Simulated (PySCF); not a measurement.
# C₄H₁₀OSe: runs on many settings, part 2 of 2

PySCF 2.14.0. Atoms count from 0. The steps go on from the part before.

### 5 Shielding tensors: wB97X/pcseg-1 in cyclohexane

Job settings and geometry (Å):

```
{"job": {"kind": "nmr", "xc": "wB97X", "basis": "pcseg-1", "solvent": "cyclohexane", "pop": false}, "charge": 0, "multiplicity": 1}
C      2.244570     0.050643    -0.497386
C      1.386258    -0.281233     0.714563
C     -0.016841    -0.680136     0.299243
Se    -0.877860     0.874876    -0.597872
C     -2.712060     0.198105    -0.389083
O     -0.772170     2.045829     0.490083
H      2.325034    -0.805494    -1.164977
H      3.244263     0.349379    -0.193250
H      1.789783     0.880450    -1.046146
H      1.311891     0.601672     1.355960
H      1.840904    -1.087924     1.295368
H     -0.016164    -1.514118    -0.402006
H     -0.638715    -0.916754     1.166142
H     -2.821597    -0.760478    -0.885210
H     -2.913699     0.122304     0.677444
H     -3.381195     0.931822    -0.834284
```

Method: GIAO wB97X/pcseg-1 NMR shielding, non-relativistic, IEF-PCM cyclohexane.

The log of the run:

```text
coarse grid: 57952 points
cycle   1  E = -2634.6441039446  dE = -3.661e-02  |g| = 8.656e-01  |ddm| = 3.900e+00
cycle   2  E = -2634.4446312974  dE =  1.995e-01  |g| = 1.354e+00  |ddm| = 1.962e+00
cycle   3  E = -2634.8078409018  dE = -3.632e-01  |g| = 5.738e-02  |ddm| = 1.226e+00
cycle   4  E = -2634.8087595161  dE = -9.186e-04  |g| = 2.813e-02  |ddm| = 9.419e-02
cycle   5  E = -2634.8089702921  dE = -2.108e-04  |g| = 5.375e-03  |ddm| = 3.956e-02
cycle   6  E = -2634.8089832543  dE = -1.296e-05  |g| = 1.522e-03  |ddm| = 1.066e-02
cycle   7  E = -2634.8089845012  dE = -1.247e-06  |g| = 5.701e-04  |ddm| = 4.351e-03
final grid: 122840 points
cycle   8  E = -2634.8085834711  dE = -7.628e-07  |g| = 5.652e-04  |ddm| = 2.690e-03
cycle   9  E = -2634.8085835270  dE = -5.586e-08  |g| = 5.109e-04  |ddm| = 1.267e-03
cycle  10  E = -2634.8085835905  dE = -6.356e-08  |g| = 1.067e-04  |ddm| = 4.687e-04
cycle  11  E = -2634.8085835947  dE = -4.218e-09  |g| = 7.015e-05  |ddm| = 2.462e-04
cycle  12  E = -2634.8085835967  dE = -1.922e-09  |g| = 1.119e-05  |ddm| = 1.730e-04
cycle  13  E = -2634.8085835967  dE = -8.458e-11  |g| = 3.878e-06  |ddm| = 4.836e-05
converged SCF energy = -2634.8085835967

GIAO shielding tensors (ppm)
atom      isotropic    diamagn.    paramagn.     s11        s22        s33       span
  0 C      183.135     247.995     -64.860    171.442    181.083    196.879     25.437
  1 C      179.998     246.872     -66.874    168.418    180.455    191.121     22.703
  2 C      139.880     250.480    -110.600    115.003    133.013    171.624     56.621
  3 Se    1059.957    2996.861   -1936.904    727.599    878.259   1574.014    846.415
  4 C      161.023     247.318     -86.295    128.870    152.614    201.584     72.714
  5 O      311.752     400.477     -88.725    128.388    333.947    472.923    344.535
  6 H       31.086      29.979       1.108     27.050     28.648     37.561     10.511
  7 H       30.669      28.261       2.408     25.987     27.378     38.643     12.656
  8 H       30.408      30.798      -0.391     24.225     32.558     34.440     10.215
  9 H       29.728      31.558      -1.830     25.034     29.650     34.499      9.465
 10 H       30.145      30.080       0.065     24.435     28.114     37.888     13.453
 11 H       29.828      32.729      -2.902     25.378     28.921     35.184      9.806
 12 H       29.318      32.863      -3.544     23.827     29.862     34.267     10.440
 13 H       30.063      29.402       0.661     25.332     27.100     37.756     12.425
 14 H       29.790      29.332       0.458     25.852     27.828     35.690      9.838
 15 H       29.197      27.678       1.519     24.721     26.461     36.410     11.689
```

Wall time 24 s (1 thread of Arm Neoverse V1, shared host); peak memory 0.97 GiB.

In short: σ C2 139.9, C4 161.0, C1 180.0, C0 183.1, H12 29.32, H13 29.68 ppm (means over like atoms).

### 6 Nuclear shieldings: PBE0/pcSseg-1

The job, as its differences from that of step 5:

```diff
@@ -1,2 +1,2 @@
-{"job": {"kind": "nmr", "xc": "wB97X", "basis": "pcseg-1", "solvent": "cyclohexane", "pop": false}, "charge": 0, "multiplicity": 1}
+{"job": {"kind": "nmr", "xc": "PBE0", "basis": "pcSseg-1", "pop": false}, "charge": 0, "multiplicity": 1}
 C      2.244570     0.050643    -0.497386
```

With the program's defaults for keys left out, this is: GIAO PBE0/pcSseg-1 NMR shielding, non-relativistic, gas phase.

The log of the run:

```text
coarse grid: 57952 points
cycle   1  E = -2634.1006991538  dE = -2.952e-01  |g| = 1.237e+00  |ddm| = 3.661e+00
cycle   2  E = -2632.4125284989  dE =  1.688e+00  |g| = 2.919e+00  |ddm| = 4.492e+00
cycle   3  E = -2634.2532861430  dE = -1.841e+00  |g| = 5.446e-01  |ddm| = 4.213e+00
cycle   4  E = -2634.3123920975  dE = -5.911e-02  |g| = 1.970e-01  |ddm| = 6.535e-01
cycle   5  E = -2634.3200370516  dE = -7.645e-03  |g| = 4.371e-02  |ddm| = 2.191e-01
cycle   6  E = -2634.3204781152  dE = -4.411e-04  |g| = 1.473e-02  |ddm| = 5.471e-02
cycle   7  E = -2634.3205311592  dE = -5.304e-05  |g| = 3.936e-03  |ddm| = 1.527e-02
cycle   8  E = -2634.3205350137  dE = -3.855e-06  |g| = 9.745e-04  |ddm| = 5.232e-03
final grid: 122840 points
cycle   9  E = -2634.3205430382  dE =  1.854e-07  |g| = 1.475e-03  |ddm| = 2.851e-03
cycle  10  E = -2634.3205420830  dE =  9.552e-07  |g| = 2.587e-03  |ddm| = 3.546e-03
cycle  11  E = -2634.3205435299  dE = -1.447e-06  |g| = 4.088e-04  |ddm| = 2.328e-03
cycle  12  E = -2634.3205435658  dE = -3.583e-08  |g| = 4.370e-05  |ddm| = 4.009e-04
cycle  13  E = -2634.3205435662  dE = -4.084e-10  |g| = 7.840e-06  |ddm| = 4.555e-05
converged SCF energy = -2634.3205435662

GIAO shielding tensors (ppm)
atom      isotropic    diamagn.    paramagn.     s11        s22        s33       span
  0 C      170.731     248.453     -77.722    159.001    169.217    183.976     24.975
  1 C      168.145     247.643     -79.498    155.930    169.723    178.782     22.852
  2 C      127.290     252.813    -125.524    102.060    121.702    158.108     56.048
  3 Se     951.535    2995.347   -2043.812    577.076    719.681   1557.848    980.772
  4 C      148.222     250.278    -102.056    118.231    137.742    188.694     70.463
  5 O      270.801     402.668    -131.866     54.848    307.090    450.466    395.618
  6 H       30.950      29.927       1.022     27.008     28.504     37.337     10.330
  7 H       30.479      28.212       2.268     25.833     27.241     38.364     12.531
  8 H       30.115      30.542      -0.427     24.001     32.100     34.244     10.243
  9 H       29.316      31.374      -2.058     24.726     29.113     34.107      9.381
 10 H       29.927      30.008      -0.082     24.130     28.056     37.593     13.463
 11 H       29.631      33.006      -3.376     25.235     28.960     34.697      9.461
 12 H       29.123      33.027      -3.904     23.697     29.699     33.973     10.276
 13 H       29.955      30.081      -0.126     25.432     27.079     37.354     11.923
 14 H       29.667      29.901      -0.233     25.960     27.832     35.211      9.252
 15 H       29.118      28.197       0.921     24.945     26.446     35.963     11.018
```

It took 21 s on 1 thread of Arm Neoverse V1, shared host; peak memory 0.97 GiB.

In short: δ C2 59.6, C4 38.7, C1 18.8, C0 16.2, H12 2.59, H9 2.40 ppm.

### 7 Run by run: spin-spin couplings

Couplings (Hz), each a mean over the pairs like the one named, with basis size and wall time:

```csv
run,C2–H12,C4–H13,C2–H11,C1–H9,C1–H10,C0–H6,C1–C2,functions,time
B97-2/6-311G**,127.8,127.3,126.7,119.9,119.4,114.1,35.9,194,39 s
PBE0/def2-SVPD,173.6,173.5,174.1,166.4,167.7,158.1,80.1,224,48 s
```

### 8 Side by side: NMR shifts

Isotropic shieldings (ppm) of some atoms, chosen among heavy atoms and hydrogens apart, with basis size and wall time:

```csv
run,C2,C4,C1,H11,H10,Se3,O5,functions,time
KT2/pcSseg-1 in acetonitrile,124.1,146.3,165.1,28.93,29.54,941,278.7,176,19 s
wB97X/pcseg-1 in cyclohexane,139.9,161.0,180.0,29.83,30.15,1060,311.8,147,24 s
PBE0/pcSseg-1,127.3,148.2,168.1,29.63,29.93,952,270.8,176,21 s
```

### 9 Results

What follows sums up all 2 parts.

```
                                                                           quantity                                   value
                                     largest coupling of the table (B97-2/6-311G**)                ¹J(C,H) C2–H12, 127.8 Hz
                                ¹³C shifts against TMS (KT2/pcSseg-1, acetonitrile)              62.3, 40.2, 21.4, 17.1 ppm
¹H shifts against TMS (KT2/pcSseg-1, acetonitrile, means over atoms taken as alike)  2.85, 2.66, 2.36, 2.14, 2.06, 1.23 ppm
                                   shieldings of Se, O (KT2/pcSseg-1, acetonitrile)                 Se3 940.6, O5 278.7 ppm
                                           range of J(C2,H12), mean over like pairs                       127.8 to 173.6 Hz
                                                      range of the shielding of Se3                         941 to 1060 ppm
```

**Reading.** Single values in the summary come from the first run of each kind that ended normally (B97-2/6-311G**; KT2/pcSseg-1), which need not be the best level. Of the pairs tabulated at B97-2/6-311G**, C2–H12 couples most strongly (127.8 Hz; Fermi contact 126.0 Hz). Couplings across rotatable bonds belong to this one conformer; where others are populated, the observed values are averages. At KT2/pcSseg-1: Shielding is most anisotropic at Se3 (span 956 ppm, paramagnetic term -2059 ppm). The coupling C2–H12, as a mean over pairs of its kind, runs from 127.8 Hz (B97-2/6-311G**) to 173.6 Hz (PBE0/def2-SVPD). Across the 3 runs the shielding of Se3 moves most, between 941 (KT2/pcSseg-1 in acetonitrile) and 1060 ppm (wB97X/pcseg-1 in cyclohexane). Spin-orbit coupling is left out, which matters for shieldings and couplings at and beside the heavy atoms. Couplings from bases without tight functions are rough.
